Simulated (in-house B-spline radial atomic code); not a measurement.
# As²⁹⁺: excited configurations in jj coupling

How much energy does it take to promote electrons of As²⁹⁺ to other shells? Each configuration is solved by itself and compared with the reference.

Program: in-house B-spline radial atomic code version 1. Level of theory: Dirac-Hartree-Fock, average of configuration, Fermi nucleus, basis-set limit. These are calculated values, not measurements, unless marked.

## 1. Starting point

| Quantity | Value |
| --- | --- |
| element | arsenic (Z = 33) |
| charge | +29 |
| electrons | 4 |
| configuration | 1s2 2s2 |
| Hamiltonian | Dirac-Coulomb |
| nucleus | Fermi, rms radius 4.097 fm |

The run's settings:

```ini
Z = 33
electrons = 4.0
configuration = 1s2 2s2
hamiltonian = dirac
method = hf
spin_polarised = False
nucleus = fermi
rms_radius = 4.0968
mass_number = 75
atomic_mass = 74.921594562
speed_of_light = 137.035999084
```

This reference run was done before. Its total energy is -1330.335330 hartree, and its levels are (the highest eight at most):

```tsv
orbital	occupation	energy (eV)	<r> (bohr)
1s1/2	2	-14118.9	0.04513
2s1/2	2	-3281.95	0.1868
```

## 2. 1s2 2s1 5f+1

In configurations, a minus sign after the shell means j = l − 1/2 and a plus sign j = l + 1/2; the count of electrons follows.

Settings: those of step 1 with these lines changed.

```diff
@@ -2,3 +2,3 @@
 electrons = 4.0
-configuration = 1s2 2s2
+configuration = 1s2 2s1 5f+1
 hamiltonian = dirac
```

Results of the run (chosen fields of its result record, rounded):

```text
{
  "status": "converged",
  "scf [iteration, energy, orbital gradient]": [
    [1, -1224.82082304, 3.86],
    [2, -1227.76435129, 0.0248],
    [3, -1227.764431, 0.0123],
    [4, -1227.76445067, 0.00612],
    [5, -1227.76445711, 4.38e-05],
    [6, -1227.76445711, 8.32e-08]
  ],
  "energy [hartree]": {"total": -1227.76445711, "kinetic": 1264.89460335, "nuclear": -2530.06324417, "coulomb": 58.9577926508, "exact_exchange": -21.5536089497},
  "breit [hartree]": {"gaunt": 0.5217848, "retardation": -0.005633709, "frequency_dependence": 0.0001468674},
  "qed [hartree]": {"self_energy": 0.7356702, "uehling": -0.0727116, "wichmann_kroll": 0.0006985881},
  "recoil [hartree]": 0.008989757,
  "total_with_corrections [hartree]": -1226.57551223,
  "orbitals [hartree, bohr; first row names the columns]": [
    ["name", "occ", "eps", "<r>"],
    ["1s1/2", 2.0, -524.03655, 0.045121],
    ["2s1/2", 1.0, -124.25957, 0.18515],
    ["5f7/2", 1.0, -18.027592, 1.0475]
  ],
  "sum_r [bohr^k]": {"-1": 76.66901, "1": 1.322927, "2": 1.290183},
  "energy_minus_base [hartree]": 102.570873,
  "energy_minus_base_with_corrections [hartree]": 102.481728
}
```

It took 0.17 s on 1 thread, shared host.

energy_minus_base is the energy less that of the reference run.

Radial density 4πr²n(r) and radial functions P(r) = rR(r):

```tsv
r (bohr)	4πr²n	2s1/2	5f7/2
0.00321	2.874	0.4011	0.0000
0.00465	5.365	0.5468	0.0000
0.00674	9.605	0.7283	0.0000
0.00976	16.14	0.9354	0.0000
0.0141	24.73	1.1357	0.0000
0.0205	33.44	1.2632	0.0001
0.0297	37.22	1.1921	0.0006
0.0430	31.38	0.7687	0.0024
0.0622	18.04	-0.1075	0.0088
0.0902	7.723	-1.3116	0.0312
0.131	6.169	-2.2982	0.1000
0.189	5.684	-2.3586	0.2706
0.274	2.448	-1.4496	0.5855
0.397	0.9238	-0.4639	0.8409
0.575	0.1850	-0.0605	0.4250
0.833	0.5493	-0.0022	-0.7411
1.21	1.231	0.0000	-1.1096
1.75	0.1420	0.0000	-0.3767
2.53	0.0006819	0.0000	-0.0261
3.67	3.922e-08	0.0000	-0.0002
```

On the record's full grid the radial density has clear maxima near r = 0.030, 1.0 bohr.

X-ray form factor of the spherical density:

```tsv
sinθ/λ (1/Å)	f (electrons)
0	4.000
0.1	3.908
0.2	3.671
0.3	3.380
0.4	3.126
0.6	2.884
0.8	2.847
1	2.769
1.4	2.467
1.8	2.231
2.5	1.910
4	1.473
6	1.107
```

## 3. 1s2 2s1 5d-1

Settings: those of step 2 with these lines changed.

```diff
@@ -2,3 +2,3 @@
 electrons = 4.0
-configuration = 1s2 2s1 5f+1
+configuration = 1s2 2s1 5d-1
 hamiltonian = dirac
```

Main fields:

```text
{
  "status": "converged",
  "scf [iteration, energy, orbital gradient]": [
    [1, -1224.92220709, 3.86],
    [2, -1227.86283468, 0.0248],
    [3, -1227.86291584, 0.0123],
    [4, -1227.86293586, 0.00612],
    [5, -1227.86294242, 4.46e-05],
    [6, -1227.86294242, 8.54e-08]
  ],
  "energy [hartree]": {"total": -1227.86294242, "kinetic": 1265.08201961, "nuclear": -2530.32182747, "coulomb": 58.9415708633, "exact_exchange": -21.5647054197},
  "breit [hartree]": {"gaunt": 0.5222384, "retardation": -0.005693644, "frequency_dependence": 0.000155591},
  "qed [hartree]": {"self_energy": 0.7355986, "uehling": -0.07270859, "wichmann_kroll": 0.0006985594},
  "recoil [hartree]": 0.008990478,
  "total_with_corrections [hartree]": -1226.67366303,
  "orbitals [hartree, bohr; first row names the columns]": [
    ["name", "occ", "eps", "<r>"],
    ["1s1/2", 2.0, -524.02901, 0.045121],
    ["2s1/2", 1.0, -124.30196, 0.18519],
    ["5d3/2", 1.0, -18.126094, 1.1407]
  ],
  "sum_r [bohr^k]": {"-1": 76.67684, "1": 1.416179, "2": 1.522363},
  "energy_minus_base [hartree]": 102.472388,
  "energy_minus_base_with_corrections [hartree]": 102.383577
}
```

It took 0.15 s on 1 thread, shared host.

## 4. 1s2 2s1 6s1

Settings: those of step 3 with these lines changed.

```diff
@@ -2,3 +2,3 @@
 electrons = 4.0
-configuration = 1s2 2s1 5d-1
+configuration = 1s2 2s1 6s1
 hamiltonian = dirac
```

Main fields:

```text
{
  "status": "converged",
  "scf [iteration, energy, orbital gradient]": [
    [1, -1219.60567584, 3.88],
    [2, -1222.54726757, 0.315],
    [3, -1222.54699919, 0.145],
    [4, -1222.54695736, 0.0667],
    [5, -1222.54697421, 0.00635],
    [6, -1222.54697818, 0.000716],
    [7, -1222.54697833, 0.000641],
    [8, -1222.54697834, 3.38e-05],
    [9, -1222.54697834, 1.3e-05],
    [10, -1222.54697834, 2.03e-06],
    [11, -1222.54697834, 7.88e-08]
  ],
  "energy [hartree]": {"total": -1222.54697834, "kinetic": 1259.85098823, "nuclear": -2518.54874261, "coulomb": 57.7263667721, "exact_exchange": -21.5755907381},
  "breit [hartree]": {"gaunt": 0.5234467, "retardation": -0.005866261, "frequency_dependence": 0.0001525938},
  "qed [hartree]": {"self_energy": 0.7371755, "uehling": -0.07284958, "wichmann_kroll": 0.0006999072},
  "recoil [hartree]": 0.008951554,
  "total_with_corrections [hartree]": -1221.35526796,
  "orbitals [hartree, bohr; first row names the columns]": [
    ["name", "occ", "eps", "<r>"],
    ["1s1/2", 2.0, -524.43847, 0.045122],
    ["2s1/2", 1.0, -124.52983, 0.18679],
    ["6s1/2", 1.0, -12.989437, 1.7546]
  ],
  "sum_r [bohr^k]": {"-1": 76.32008, "1": 2.031631, "2": 3.492305},
  "energy_minus_base [hartree]": 107.788352,
  "energy_minus_base_with_corrections [hartree]": 107.701972
}
```

Wall time 0.16 s (1 thread, shared host).

## 5. 1s2 2s1 3p-1

Settings: those of step 4 with these lines changed.

```diff
@@ -2,3 +2,3 @@
 electrons = 4.0
-configuration = 1s2 2s1 6s1
+configuration = 1s2 2s1 3p-1
 hamiltonian = dirac
```

Main fields:

```text
{
  "status": "converged",
  "scf [iteration, energy, orbital gradient]": [
    [1, -1258.39659261, 3.84],
    [2, -1261.31369906, 0.025],
    [3, -1261.31387151, 0.0124],
    [4, -1261.31391364, 0.00614],
    [5, -1261.31392726, 6.72e-05],
    [6, -1261.31392726, 1.67e-07]
  ],
  "energy [hartree]": {"total": -1261.31392726, "kinetic": 1299.80137608, "nuclear": -2604.36549262, "coulomb": 64.962470927, "exact_exchange": -21.7122816521},
  "breit [hartree]": {"gaunt": 0.5507467, "retardation": -0.01022611, "frequency_dependence": 0.0001571969},
  "qed [hartree]": {"self_energy": 0.7350805, "uehling": -0.07268081, "wichmann_kroll": 0.0006983249},
  "recoil [hartree]": 0.009052726,
  "total_with_corrections [hartree]": -1260.10109878,
  "orbitals [hartree, bohr; first row names the columns]": [
    ["name", "occ", "eps", "<r>"],
    ["1s1/2", 2.0, -521.90632, 0.045135],
    ["2s1/2", 1.0, -122.67305, 0.1856],
    ["3p1/2", 1.0, -51.578051, 0.40271]
  ],
  "sum_r [bohr^k]": {"-1": 78.92059, "1": 0.6785815, "2": 0.2329514},
  "energy_minus_base [hartree]": 69.0214031,
  "energy_minus_base_with_corrections [hartree]": 68.9561412
}
```

It took 0.13 s on 1 thread, shared host.

## 6. Configuration 1s2 2s1 6f+1

Settings: those of step 5 with these lines changed.

```diff
@@ -2,3 +2,3 @@
 electrons = 4.0
-configuration = 1s2 2s1 3p-1
+configuration = 1s2 2s1 6f+1
 hamiltonian = dirac
```

Main fields:

```text
{
  "status": "converged",
  "scf [iteration, energy, orbital gradient]": [
    [1, -1219.31172859, 3.86],
    [2, -1222.25594865, 0.0248],
    [3, -1222.25602787, 0.0123],
    [4, -1222.25604742, 0.00612],
    [5, -1222.25605383, 4.37e-05],
    [6, -1222.25605383, 8.6e-08]
  ],
  "energy [hartree]": {"total": -1222.25605383, "kinetic": 1259.37707926, "nuclear": -2517.93779808, "coulomb": 57.8567327428, "exact_exchange": -21.5520677512},
  "breit [hartree]": {"gaunt": 0.5217752, "retardation": -0.005628901, "frequency_dependence": 0.0001468309},
  "qed [hartree]": {"self_energy": 0.7356679, "uehling": -0.07271206, "wichmann_kroll": 0.0006985925},
  "recoil [hartree]": 0.008949424,
  "total_with_corrections [hartree]": -1221.06715683,
  "orbitals [hartree, bohr; first row names the columns]": [
    ["name", "occ", "eps", "<r>"],
    ["1s1/2", 2.0, -524.40417, 0.045121],
    ["2s1/2", 1.0, -124.62387, 0.18514],
    ["6f7/2", 1.0, -12.519186, 1.5966]
  ],
  "sum_r [bohr^k]": {"-1": 76.30157, "1": 1.872021, "2": 2.934284},
  "energy_minus_base [hartree]": 108.079277,
  "energy_minus_base_with_corrections [hartree]": 107.990083
}
```

It took 0.15 s on 1 thread, shared host.

## 7. The excitation energies

| net move | configuration | energy above the reference (eV) | with Breit, QED, recoil (eV) | largest <r> (bohr) |
| --- | --- | --- | --- | --- |
| 2s → 3p1/2 | 1s2 2s1 3p-1 | 1878.17 | 1876.39 | 0.403 |
| 2s → 5d3/2 | 1s2 2s1 5d-1 | 2788.42 | 2786.00 | 1.14 |
| 2s → 5f7/2 | 1s2 2s1 5f+1 | 2791.10 | 2788.67 | 1.05 |
| 2s → 6s | 1s2 2s1 6s1 | 2933.07 | 2930.72 | 1.75 |
| 2s → 6f7/2 | 1s2 2s1 6f+1 | 2940.99 | 2938.56 | 1.60 |

What this shows: At the bottom stands 2s → 3p1/2 (1878.17 eV), at the top 2s → 6f7/2 (2940.99 eV). Two partly filled shells share a symmetry and can mix in the average, which may lower the energy, for: 2s → 6s. These are averages over configurations, without correlation, not spectroscopic levels.
